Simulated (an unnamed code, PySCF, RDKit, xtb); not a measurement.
**Which structure has the formula Ga2H3OF?**

Task: start from the formula Ga2H3OF, draw up candidate structures, narrow them down in stages, and characterise the one that lies lowest at 298.15 K.

Plan: many cheap relaxations first (GFN2-xTB), then density-functional screening, relaxation at r2SCAN-D4/def2-SVP, vibrations and a final energy. The numbers are computed, not measured.

7 further runs of the same task are left out: 7 set aside as unsound or not needed.

## Step 1: Candidates

All bonding patterns within simple valence rules are listed by program: one Lewis structure each, at most two rings and one unusual centre or charged pair. O–O, O–halogen and N–halogen bonds and N–N–N chains are not drawn. That gives 8 candidates.

```
label                   SMILES     spin
 c243    [F][Ga]1[OH+][GaH2-]1  singlet
 c293      [OH][Ga]([F])[GaH2]  singlet
 c308      [OH][GaH2-][Ga+][F]  singlet
 c355   [OH][Ga@H-]([F])[GaH+]  singlet
 c458        [OH][GaH][GaH][F]  singlet
 c561        [F][GaH][O][GaH2]  singlet
 c562  [F][Ga@@H-]1[OH+][GaH]1  singlet
 c582      [OH][Ga+][GaH2-][F]  singlet
```

Candidates are built by distance geometry, with a force field where one applies, in up to four conformers (letters a to d). 6 starts with atoms placed at random are added, to find patterns that the rules miss.

## Step 2: First filter: tight binding

All 25 starts are relaxed the same way. One of them, c561a (enumerated, embedded by distance geometry), in full:

File start.xyz:

```xyz
7
c561a
F     -2.698791     1.853389    -0.859922
Ga    -1.356126     1.131824     0.023825
Ga     0.584809    -1.458391    -0.367594
O      0.082216     0.251899    -0.893159
H     -1.127199     1.234402     1.480583
H     -0.268199    -2.747494     0.225009
H      2.124128    -1.479459     0.162719
```

On the command line:

```console
$ xtb start.xyz --gfn 2 --opt
```

Log, cut to the lines that bear on the results:

```text
* xtb version 6.7.1
[...]
          :  # basis functions                  31          :
[...]
          :  # electrons                        22          :
[...]
          :  Hamiltonian                  GFN2-xTB          :
[...]
          :  net charge                          0          :
          :  unpaired electrons                  0          :
[...]
   *** convergence criteria satisfied after 11 iterations ***
[...]
   *** GEOMETRY OPTIMIZATION CONVERGED AFTER 17 ITERATIONS ***
[...]
   *** convergence criteria satisfied after 3 iterations ***
[...]
         ::                     SUMMARY                     ::
         :::::::::::::::::::::::::::::::::::::::::::::::::::::
         :: total energy             -12.832325055659 Eh    ::
         :: gradient norm              0.000469310800 Eh/a0 ::
         :: HOMO-LUMO gap              3.936972997785 eV    ::
         ::.................................................::
         :: SCC energy               -12.860152946494 Eh    ::
         :: -> isotropic ES            0.083298983666 Eh    ::
         :: -> anisotropic ES          0.002522281085 Eh    ::
         :: -> anisotropic XC         -0.000110130633 Eh    ::
         :: -> dispersion             -0.003350531999 Eh    ::
         :: repulsion energy           0.027827890835 Eh    ::
         :: add. restraining           0.000000000000 Eh    ::
         :: total charge               0.000000000000 e     ::
         :::::::::::::::::::::::::::::::::::::::::::::::::::::
[...]
        11        2.0000           -0.4366762             -11.8826 (HOMO)
        12                         -0.2919951              -7.9456 (LUMO)
[...]
          | TOTAL ENERGY              -12.832325055659 Eh   |
          | GRADIENT NORM               0.000469310800 Eh/α |
          | HOMO-LUMO GAP               3.936972997785 eV   |
           -------------------------------------------------
[...]
```

## Step 3: The minima found

25 of the 25 relaxations converged; 14 ended on a minimum already found. 11 distinct structures remain:

```
label   start                SMILES after     spin  energy (kcal/mol)           note
 c907  random  [H][H].[OH]1[Ga][F][Ga]1 ‡  singlet              -20.5     fell apart
 c425  random   [F][Ga].[H][H].[OH][Ga] ‡  singlet              -12.4     fell apart
 c447  random        [F][Ga].[OH][GaH2] ‡  singlet                0.0  loosely bound
 c013  random     [Ga].[H].[OH2][Ga][F] ‡  singlet                3.4  loosely bound
c308c   drawn         [OH][GaH2-][Ga+][F]  singlet                4.7               
c582a   drawn         [OH][Ga+][GaH2-][F]  singlet                6.3               
 c890  random    [F][GaH][O][Ga].[H][H] ‡  singlet                8.3     fell apart
c355a   drawn     [F][Ga@@H-]1[OH+][GaH]1  singlet               28.3  bonds changed
c561a   drawn           [F][GaH][O][GaH2]  singlet               28.4               
c458a   drawn           [OH][GaH][GaH][F]  singlet               31.2               
c293a   drawn         [OH][Ga]([F])[GaH2]  singlet               37.6
```

‡ marks the bonded skeleton alone, with all bonds drawn single: no Lewis structure was assigned that passes a check against the bond lengths.

## Step 4: Second filter: single points

A choice of the minima (the low ones first, few conformers of a pattern, up to a cap) and the lowest that fell apart get a single point at r2SCAN-D4/def2-SVP on the tight-binding geometry, and one at HF/STO-3G for comparison. The lowest singlets are also tried as triplets at the same geometry (label ending in t). The first, c447:

File input.yaml:

```yaml
basis:
  gaussian: {orbitals: def2-SVP}
crystal:
  periodic: [false, false, false]
  atoms:
    - {symbol: F, position_ang: [-0.499634, 1.200756, 0.929341]}
    - {symbol: Ga, position_ang: [0.158700, -0.112577, -0.804307]}
    - {symbol: Ga, position_ang: [-1.076908, 2.121870, 2.458911]}
    - {symbol: O, position_ang: [1.838995, 0.189429, -0.885130]}
    - {symbol: H, position_ang: [-0.814778, 0.550461, -1.803334]}
    - {symbol: H, position_ang: [-0.127146, -1.421743, -0.055727]}
    - {symbol: H, position_ang: [2.590201, 0.660095, -1.228165]}
hamiltonian: {xc: r2scan, dispersion: d4}
scf: {lower_state_search: "off"}
output: {orbitals: {seedname: orbitals}}
```

On the command line:

```console
$ dft run input.yaml --threads 2 --pin off --max-ram 4350MiB --events-out events.jsonl --progress --plain --runs-dir runs
```

Log, cut to the lines that bear on the results:

```text
Warning: RAYON_NUM_THREADS=2 ignored (pool sized by the plan → 2); use --threads N
Functional definition: r2SCAN
  name "r2SCAN"
[...]
1175 factors; their error is unknown
[...]
mean field -109550.71172107 eV, -4025.9143996100 hartree, gradient 4.4e-6 eV, S^2 0.000000; 0 other end points of the search recorded, 0 dependent functions left out
reference -109550.71173486 eV, -4025.9144001167 hartree; 41, 41 occupied and 66, 66 virtual orbitals, 1175 factors
Total energy: -109550.74543018 eV, -4025.9156383967 hartree
Checks for a lower state left out: stability, starts, cluster_reference, orbital_swaps, neighbouring_geometries, increment
```

Run time: 0.88 s. Hardware: 2 threads of Intel Xeon 6975P-C (Granite Rapids), shared host.

Relative energies in kcal/mol, each column from its lowest structure that stays in one piece:

```
 label                      SMILES     spin  GFN2-xTB  HF/STO-3G  r2SCAN-D4/def2-SVP
  c907  [H][H].[OH]1[Ga][F][Ga]1 ‡  singlet     -20.5      102.7                -0.3
 c561a           [F][GaH][O][GaH2]  singlet      28.4        0.0                 0.0
  c447        [F][Ga].[OH][GaH2] ‡  singlet       0.0       57.1                 9.5
 c308c         [OH][GaH2-][Ga+][F]  singlet       4.7       55.3                11.7
 c293a         [OH][Ga]([F])[GaH2]  singlet      37.6       40.0                12.3
 c582a         [OH][Ga+][GaH2-][F]  singlet       6.3       42.9                12.4
 c458a           [OH][GaH][GaH][F]  singlet      31.2       36.3                14.6
 c355a     [F][Ga@@H-]1[OH+][GaH]1  singlet      28.3       54.3                14.7
  c013     [Ga].[H].[OH2][Ga][F] ‡  singlet       3.4      163.4                29.1
c308ct         [OH][GaH2-][Ga+][F]  triplet         –          –                94.7
 c447t        [F][Ga].[OH][GaH2] ‡  triplet         –          –                97.9
c561at           [F][GaH][O][GaH2]  triplet         –          –               110.3
```

‡ marks the bonded skeleton alone, with all bonds drawn single: no Lewis structure was assigned that passes a check against the bond lengths.

## Step 5: Relaxing the best candidates

6 candidates are relaxed at r2SCAN-D4/def2-SVP (chosen among the lowest in one piece). The first, c561a:

File input.yaml:

```yaml
crystal:
  periodic: [false, false, false]
  atoms:
    - {symbol: F, position_ang: [-2.301387, 1.739242, -1.102246]}
    - {symbol: Ga, position_ang: [-1.312379, 1.232116, 0.238593]}
    - {symbol: Ga, position_ang: [0.608419, -1.628767, -0.249514]}
    - {symbol: O, position_ang: [-0.311763, -0.184886, 0.095858]}
    - {symbol: H, position_ang: [-1.331283, 2.053579, 1.503623]}
    - {symbol: H, position_ang: [-0.150883, -2.982406, -0.278919]}
    - {symbol: H, position_ang: [2.140113, -1.442708, -0.435934]}
basis:
  gaussian:
    orbitals: def2-SVP
hamiltonian:
  xc: {name: r2SCAN}
  dispersion: d4
scf:
  lower_state_search: "off"
relax:
  f_tol: 0.003
```

On the command line:

```console
$ dft run input.yaml --threads 2 --pin off --max-ram 4350MiB --events-out events.jsonl --progress --plain --runs-dir runs
```

Log:

```text
Warning: RAYON_NUM_THREADS=2 ignored (pool sized by the plan → 2); use --threads N
The last accepted step is kept in runs//last_step.txt (removed where the run ends without a failure and the disk answers)
[... 2 set-up lines as earlier in the session ...]
  parameter k0 = 0.174
  parameter k1 = 0.065
  parameter a1 = 4.9479
  exchange = r2scan_x(k0 = k0, k1 = k1, a1 = a1)
  correlation = r2scan_c
these checks for a lower state are left out or cut short: stability, starts, cluster_reference, orbital_swaps, neighbouring_geometries, increment
1175 factors; their error is unknown
mean field evaluation 1: about -109541.7219 eV, gradient 7.6e1 eV
mean field evaluation 2: about -109457.9565 eV, gradient 1.9e2 eV
mean field evaluation 4: about -109550.7051 eV, gradient 1.8e1 eV
mean field evaluation 8: about -109551.1824 eV, gradient 2.5e-1 eV
mean field evaluation 16: about -109551.1251 eV, gradient 2.4e-4 eV
mean field -109551.12511483 eV, -4025.9295915505 hartree, gradient 1.6e-6 eV, S^2 0.000000; 0 other end points of the search recorded, 0 dependent functions left out
the calculation of the forces begins
reference -109551.12512913 eV, -4025.9295920761 hartree; 41, 41 occupied and 66, 66 virtual orbitals, 1175 factors
relax step   1: F+E_penalty+E_count = -109551.15734086 eV  Δ(F+E_penalty+E_count) = +0.000e0 eV  max|allowed force component| = 6.411e-1 eV/Å  Δτ_max = 0.0000 Å  (17 SCF iters, accepted)
these checks for a lower state are left out or cut short: stability, starts, cluster_reference, orbital_swaps, neighbouring_geometries, increment
1175 factors; their error is unknown
mean field -109551.16691239 eV, -4025.9311275824 hartree, gradient 2.4e-6 eV, S^2 0.000000; 0 other end points of the search recorded, 0 dependent functions left out
the calculation of the forces begins
reference -109551.16692670 eV, -4025.9311281082 hartree; 41, 41 occupied and 66, 66 virtual orbitals, 1175 factors
relax step   2: F+E_penalty+E_count = -109551.19908360 eV  Δ(F+E_penalty+E_count) = -4.174e-2 eV  max|allowed force component| = 3.323e-1 eV/Å  Δτ_max = 0.0666 Å  (19 SCF iters, accepted)
these checks for a lower state are left out or cut short: stability, starts, cluster_reference, orbital_swaps, neighbouring_geometries, increment
1175 factors; their error is unknown
mean field evaluation 32: about -109551.1795 eV, gradient 5.1e-5 eV
mean field -109551.17947496 eV, -4025.9315892484 hartree, gradient 1.1e-6 eV, S^2 0.000000; 0 other end points of the search recorded, 0 dependent functions left out
the calculation of the forces begins
reference -109551.17948932 eV, -4025.9315897759 hartree; 41, 41 occupied and 66, 66 virtual orbitals, 1175 factors
relax step   3: F+E_penalty+E_count = -109551.21163081 eV  Δ(F+E_penalty+E_count) = -1.255e-2 eV  max|allowed force component| = 9.294e-2 eV/Å  Δτ_max = 0.0796 Å  (19 SCF iters, accepted)
[... from here on, the SCF cycles and remarks between the steps are left out ...]
relax step   4: F+E_penalty+E_count = -109551.21895427 eV  Δ(F+E_penalty+E_count) = -7.323e-3 eV  max|allowed force component| = 3.290e-2 eV/Å  Δτ_max = 0.1003 Å  (19 SCF iters, accepted)
relax step   5: F+E_penalty+E_count = -109551.21785623 eV  Δ(F+E_penalty+E_count) = +1.098e-3 eV  max|allowed force component| = 2.273e-1 eV/Å  Δτ_max = 0.1951 Å  (25 SCF iters, rejected (line search))
relax step   6: F+E_penalty+E_count = -109551.22406337 eV  Δ(F+E_penalty+E_count) = -5.109e-3 eV  max|allowed force component| = 3.101e-2 eV/Å  Δτ_max = 0.0975 Å  (19 SCF iters, accepted)
relax step   7: F+E_penalty+E_count = -109551.22712171 eV  Δ(F+E_penalty+E_count) = -3.058e-3 eV  max|allowed force component| = 9.081e-2 eV/Å  Δτ_max = 0.0989 Å  (19 SCF iters, accepted)
relax step   8: F+E_penalty+E_count = -109551.22741869 eV  Δ(F+E_penalty+E_count) = -2.970e-4 eV  max|allowed force component| = 1.340e-1 eV/Å  Δτ_max = 0.0648 Å  (19 SCF iters, accepted)
relax step   9: F+E_penalty+E_count = -109551.23175847 eV  Δ(F+E_penalty+E_count) = -4.340e-3 eV  max|allowed force component| = 1.652e-2 eV/Å  Δτ_max = 0.1145 Å  (19 SCF iters, accepted)
relax step  10: F+E_penalty+E_count = -109551.23294784 eV  Δ(F+E_penalty+E_count) = -1.189e-3 eV  max|allowed force component| = 7.174e-2 eV/Å  Δτ_max = 0.0753 Å  (18 SCF iters, accepted)
relax step  11: F+E_penalty+E_count = -109551.23283922 eV  Δ(F+E_penalty+E_count) = +1.086e-4 eV  max|allowed force component| = 2.272e-1 eV/Å  Δτ_max = 0.1954 Å  (20 SCF iters, rejected (line search))
relax step  12: F+E_penalty+E_count = -109551.23458750 eV  Δ(F+E_penalty+E_count) = -1.640e-3 eV  max|allowed force component| = 1.718e-2 eV/Å  Δτ_max = 0.0714 Å  (18 SCF iters, accepted)
relax step  13: F+E_penalty+E_count = -109551.23626199 eV  Δ(F+E_penalty+E_count) = -1.674e-3 eV  max|allowed force component| = 4.291e-2 eV/Å  Δτ_max = 0.0976 Å  (19 SCF iters, accepted)
relax step  14: F+E_penalty+E_count = -109551.23266770 eV  Δ(F+E_penalty+E_count) = +3.594e-3 eV  max|allowed force component| = 1.912e-1 eV/Å  Δτ_max = 0.1467 Å  (20 SCF iters, rejected (line search))
relax step  15: F+E_penalty+E_count = -109551.23748589 eV  Δ(F+E_penalty+E_count) = -1.224e-3 eV  max|allowed force component| = 5.767e-2 eV/Å  Δτ_max = 0.0725 Å  (18 SCF iters, accepted)
relax step  16: F+E_penalty+E_count = -109551.23720921 eV  Δ(F+E_penalty+E_count) = +2.767e-4 eV  max|allowed force component| = 1.031e-1 eV/Å  Δτ_max = 0.0720 Å  (18 SCF iters, rejected (line search))
relax step  17: F+E_penalty+E_count = -109551.23840494 eV  Δ(F+E_penalty+E_count) = -9.191e-4 eV  max|allowed force component| = 4.738e-2 eV/Å  Δτ_max = 0.0359 Å  (20 SCF iters, accepted)
relax step  18: F+E_penalty+E_count = -109551.23893042 eV  Δ(F+E_penalty+E_count) = -5.255e-4 eV  max|allowed force component| = 3.868e-2 eV/Å  Δτ_max = 0.0358 Å  (19 SCF iters, accepted)
relax step  19: F+E_penalty+E_count = -109551.23966711 eV  Δ(F+E_penalty+E_count) = -7.367e-4 eV  max|allowed force component| = 5.283e-2 eV/Å  Δτ_max = 0.0549 Å  (19 SCF iters, accepted)
relax step  20: F+E_penalty+E_count = -109551.23993985 eV  Δ(F+E_penalty+E_count) = -2.727e-4 eV  max|allowed force component| = 7.570e-2 eV/Å  Δτ_max = 0.0527 Å  (18 SCF iters, accepted)
relax step  21: F+E_penalty+E_count = -109551.24004128 eV  Δ(F+E_penalty+E_count) = -1.014e-4 eV  max|allowed force component| = 6.820e-2 eV/Å  Δτ_max = 0.0088 Å  (20 SCF iters, accepted)
relax step  22: F+E_penalty+E_count = -109551.24018267 eV  Δ(F+E_penalty+E_count) = -1.414e-4 eV  max|allowed force component| = 3.822e-2 eV/Å  Δτ_max = 0.0180 Å  (20 SCF iters, accepted)
relax step  23: F+E_penalty+E_count = -109551.24020758 eV  Δ(F+E_penalty+E_count) = -2.491e-5 eV  max|allowed force component| = 1.591e-2 eV/Å  Δτ_max = 0.0115 Å  (20 SCF iters, accepted)
relax step  24: F+E_penalty+E_count = -109551.24017976 eV  Δ(F+E_penalty+E_count) = +2.783e-5 eV  max|allowed force component| = 2.356e-2 eV/Å  Δτ_max = 0.0171 Å  (20 SCF iters, rejected (line search))
relax step  25: F+E_penalty+E_count = -109551.24022590 eV  Δ(F+E_penalty+E_count) = -1.832e-5 eV  max|allowed force component| = 9.028e-3 eV/Å  Δτ_max = 0.0067 Å  (20 SCF iters, accepted)
relax step  26: F+E_penalty+E_count = -109551.24022823 eV  Δ(F+E_penalty+E_count) = -2.328e-6 eV  max|allowed force component| = 8.483e-3 eV/Å  Δτ_max = 0.0016 Å  (13 SCF iters, accepted)
these checks for a lower state are left out or cut short: stability, starts, cluster_reference, orbital_swaps, neighbouring_geometries, increment
1175 factors; their error is unknown
mean field -109551.20686845 eV, -4025.9325959406 hartree, gradient 7.0e-7 eV, S^2 0.000000; 0 other end points of the search recorded, 0 dependent functions left out
the calculation of the forces begins
reference -109551.20688266 eV, -4025.9325964627 hartree; 41, 41 occupied and 66, 66 virtual orbitals, 1175 factors
relax step  27: F+E_penalty+E_count = -109551.24023943 eV  Δ(F+E_penalty+E_count) = -1.120e-5 eV  max|allowed force component| = 2.414e-3 eV/Å  Δτ_max = 0.0029 Å  (14 SCF iters, accepted)
Total energy: -109551.24025364 eV, -4025.9338228234 hartree
Atom 0 at    -2.119169     0.950246    -1.089052 Å, force    -0.000452    -0.000349    -0.001567 eV/Å
Atom 1 at    -1.223162     1.143384     0.411708 Å, force    -0.001477     0.002155     0.002414 eV/Å
Atom 2 at     0.601875    -1.469493    -0.317035 Å, force    -0.000130    -0.001399    -0.000712 eV/Å
Atom 3 at     0.163276     0.061537     0.505141 Å, force     0.001576    -0.000359    -0.000392 eV/Å
Atom 4 at    -1.649910     2.201307     1.442224 Å, force     0.000055     0.000001    -0.000069 eV/Å
Atom 5 at    -0.562176    -2.457466    -0.631884 Å, force     0.000047    -0.000167     0.000044 eV/Å
Atom 6 at     2.130103    -1.643345    -0.549641 Å, force     0.000381     0.000119     0.000281 eV/Å
Dipole moment:     0.108332    -0.043161     0.238660 e Å
Checks for a lower state left out: stability, starts, cluster_reference, orbital_swaps, neighbouring_geometries, increment
```

Run time: 31 s. Hardware: 2 threads of Intel Xeon 6975P-C (Granite Rapids), shared host.

Energy change by step (eV): 0.0000, -0.0417, -0.0543, -0.0616, -0.0605, -0.0667, -0.0698, -0.0701, -0.0744, -0.0756, -0.0755, -0.0772, -0.0789, -0.0753, -0.0801, -0.0799, -0.0811, -0.0816, -0.0823, -0.0826, -0.0827, -0.0828, -0.0829, -0.0828, -0.0829, -0.0829, -0.0829.

After the run. Bond lengths: F1–Ga2 1.759 Å, Ga2–O4 1.761 Å, Ga3–O4 1.792 Å, Ga2–H5 1.537 Å, Ga3–H6 1.559 Å, Ga3–H7 1.556 Å. Angles: F1–Ga2–O4 112.3°, Ga2–O4–Ga3 133.9°, F1–Ga2–H5 120.4°, O4–Ga2–H5 127.3°, O4–Ga3–H6 116.8°, O4–Ga3–H7 113.9°, H6–Ga3–H7 129.2°.

(Continued in part 2 of 3.)
